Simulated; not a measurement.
**C3H6OSi: geometry optimisation**

The task: find the minimum of C3H6OSi nearest to the start.

Method: RKS PBE0-D4/def2-SVP; program: unnamed code.

## Step 1: Starting geometry

SMILES `CC1=C[SiH2]O1`, 11 atoms, charge 0, spin multiplicity 1.

Atoms are counted from 1 here; the program's logs count them from 0.

Bond lengths: C1–C2 1.490 Å, C1–H6 1.110 Å, C1–H7 1.110 Å, C1–H8 1.105 Å, C2–C3 1.371 Å, C2–O5 1.395 Å, C3–Si4 1.842 Å, C3–H9 1.094 Å, Si4–O5 1.764 Å, Si4–H10 1.502 Å, Si4–H11 1.502 Å. Angles: C2–C1–H6 109.9°, C2–C1–H7 109.9°, C2–C1–H8 111.4°, H6–C1–H7 106.8°, H6–C1–H8 109.4°, H7–C1–H8 109.4°, C1–C2–C3 133.3°, C1–C2–O5 116.3°, C3–C2–O5 110.4°, C2–C3–Si4 84.6°, C2–C3–H9 128.8°, Si4–C3–H9 146.6°, C3–Si4–O5 78.0°, C3–Si4–H10 120.9°, C3–Si4–H11 120.9°, O5–Si4–H10 111.5°, O5–Si4–H11 111.5°, H10–Si4–H11 109.3° and more.

Coordinates:

```
C    -1.65089    0.65016    0.18480
C    -0.27333    0.10376    0.03374
C     0.48175   -0.76181    0.78152
Si    1.76509   -0.48394   -0.51081
O     0.44171    0.53037   -1.08573
H    -1.61449    1.75840    0.23420
H    -2.26088    0.38916   -0.70498
H    -2.14215    0.25852    1.09401
H     0.21857   -1.27235    1.71276
H     2.99311    0.32889   -0.21571
H     2.10692   -1.55816   -1.50330
```

## Step 2: Relaxation

Input file input.yaml:

```yaml
crystal:
  periodic: [false, false, false]
  atoms:
    - { symbol: C, position_ang: [-1.650893, 0.650159, 0.184803] }
    - { symbol: C, position_ang: [-0.273329, 0.103764, 0.033743] }
    - { symbol: C, position_ang: [0.481748, -0.761812, 0.78152] }
    - { symbol: Si, position_ang: [1.765089, -0.48394, -0.510811] }
    - { symbol: O, position_ang: [0.441706, 0.53037, -1.085727] }
    - { symbol: H, position_ang: [-1.614494, 1.758397, 0.234201] }
    - { symbol: H, position_ang: [-2.260882, 0.389164, -0.704983] }
    - { symbol: H, position_ang: [-2.142145, 0.258516, 1.094008] }
    - { symbol: H, position_ang: [0.218572, -1.272351, 1.712757] }
    - { symbol: H, position_ang: [2.993108, 0.328889, -0.215709] }
    - { symbol: H, position_ang: [2.106921, -1.558156, -1.503303] }
basis:
  gaussian: { orbitals: def2-SVP }
hamiltonian:
  xc: pbe0
  dispersion: d4
output:
  forces: true
relax:
  f_tol: 0.003
  max_steps: 120
```

The run is started by

```console
$ dft run input.yaml --threads 1 --pin off --max-ram 2560MiB --backend cpu --events-out ev --progress --plain --runs-dir out
```

What it wrote, shortened:

```text
Warning: RAYON_NUM_THREADS=1 ignored (pool sized by the plan → 1); use --threads N
[...]
Functional definition: PBE0
[...]
1140 factors; integrals over basis functions are off by at most 3.4e-4 eV
[...]
mean field -13117.29670917 eV, -482.0517628388 hartree, gradient 3.1e-5 eV, S^2 0.000000; 0 other end points of the search recorded, 0 dependent functions left out
[...]
reference -13117.29673718 eV, -482.0517638681 hartree; 23, 23 occupied and 81, 81 virtual orbitals, 1140 factors
relax step   1: F+E_penalty+E_count = -13117.48625636 eV  Δ(F+E_penalty+E_count) = +0.000e0 eV  max|allowed force component| = 7.250e-1 eV/Å  Δτ_max = 0.0000 Å  (25 SCF iters, accepted)
[...]
relax step   5: F+E_penalty+E_count = -13117.51144100 eV  Δ(F+E_penalty+E_count) = -4.572e-6 eV  max|allowed force component| = 4.410e-3 eV/Å  Δτ_max = 0.0004 Å  (19 SCF iters, accepted)
[...]
relax step   6: F+E_penalty+E_count = -13117.51144261 eV  Δ(F+E_penalty+E_count) = -1.614e-6 eV  max|allowed force component| = 1.893e-3 eV/Å  Δτ_max = 0.0007 Å  (19 SCF iters, accepted)
1140 factors; integrals over basis functions are off by at most 3.2e-4 eV
mean field -13117.32113093 eV, -482.0526603221 hartree, gradient 1.7e-5 eV, S^2 0.000000; 1 other end points of the search recorded, 0 dependent functions left out
[...]
reference -13117.32115877 eV, -482.0526613451 hartree; 23, 23 occupied and 81, 81 virtual orbitals, 1140 factors
Total energy: -13117.51147045 eV, -482.0596551702 hartree
Atom 0 at    -1.640816     0.645827     0.184119 Å, force    -0.000310    -0.000162     0.000426 eV/Å
Atom 1 at    -0.270360     0.102441     0.034612 Å, force     0.001660    -0.000295    -0.000965 eV/Å
Atom 2 at     0.477832    -0.755704     0.775392 Å, force    -0.001893    -0.000441     0.001730 eV/Å
Atom 3 at     1.752400    -0.477314    -0.511069 Å, force     0.000760     0.000531    -0.001292 eV/Å
Atom 4 at     0.440529     0.522361    -1.070615 Å, force    -0.000674     0.000665    -0.000192 eV/Å
Atom 5 at    -1.600408     1.745447     0.231203 Å, force     0.000171    -0.000111    -0.000016 eV/Å
Atom 6 at    -2.242289     0.383023    -0.700286 Å, force     0.000302    -0.000200     0.000099 eV/Å
Atom 7 at    -2.127991     0.257933     1.087227 Å, force    -0.000052     0.000119    -0.000090 eV/Å
Atom 8 at     0.212632    -1.261845     1.699409 Å, force     0.000194     0.000184    -0.000130 eV/Å
Atom 9 at     2.972304     0.325980    -0.215964 Å, force    -0.000068    -0.000237     0.000239 eV/Å
Atom 10 at     2.091567    -1.545147    -1.493529 Å, force    -0.000090    -0.000052     0.000191 eV/Å
Dipole moment:    -0.081209    -0.082284     0.176605 e Å
```

Run time: 27 s. Hardware: 1 thread of Arm Neoverse V2, shared host; peak memory 0.22 GiB.

Step by step:

| step | energy from step 1 (eV) | largest force component (eV/Å) |
| --- | --- | --- |
| 1 | 0.0000 | 0.7250 |
| 2 | -0.0216 | 0.2838 |
| 3 | -0.0251 | 0.0703 |
| 4 | -0.0252 | 0.0089 |
| 5 | -0.0252 | 0.0044 |
| 6 | -0.0252 | 0.0019 |

Close pairs (by a distance rule), those that changed most:

| bond | before (Å) | after (Å) | change (Å) |
| --- | --- | --- | --- |
| Si4–O5 | 1.764 | 1.742 | -0.022 |
| C2–O5 | 1.395 | 1.380 | -0.016 |
| C2–C3 | 1.371 | 1.358 | -0.012 |
| Si4–H11 | 1.502 | 1.490 | -0.012 |
| Si4–H10 | 1.502 | 1.490 | -0.012 |
| C3–Si4 | 1.842 | 1.832 | -0.010 |
| C1–H6 | 1.110 | 1.101 | -0.009 |
| C1–H7 | 1.110 | 1.101 | -0.009 |

## Step 3: Results

| quantity | value |
| --- | --- |
| energy gained | 0.0252 eV |
| root mean square move | 0.017 Å |
| dipole moment | 1.01 D |

What this shows: Bond lengths: C1–C2 1.482 Å, C1–H6 1.101 Å, C1–H7 1.101 Å, C1–H8 1.097 Å, C2–C3 1.358 Å, C2–O5 1.380 Å, C3–Si4 1.832 Å, C3–H9 1.086 Å, Si4–O5 1.742 Å, Si4–H10 1.490 Å, Si4–H11 1.490 Å. Angles: C2–C1–H6 109.7°, C2–C1–H7 109.7°, C2–C1–H8 111.4°, H6–C1–H7 107.0°, H6–C1–H8 109.5°, H7–C1–H8 109.5°, C1–C2–C3 133.3°, C1–C2–O5 116.5°, C3–C2–O5 110.2°, C2–C3–Si4 84.5°, C2–C3–H9 128.6°, Si4–C3–H9 146.9°, C3–Si4–O5 77.8°, C3–Si4–H10 120.8°, C3–Si4–H11 120.8°, O5–Si4–H10 111.8°, O5–Si4–H11 111.8°, H10–Si4–H11 109.3° and more. No frequencies were computed here.
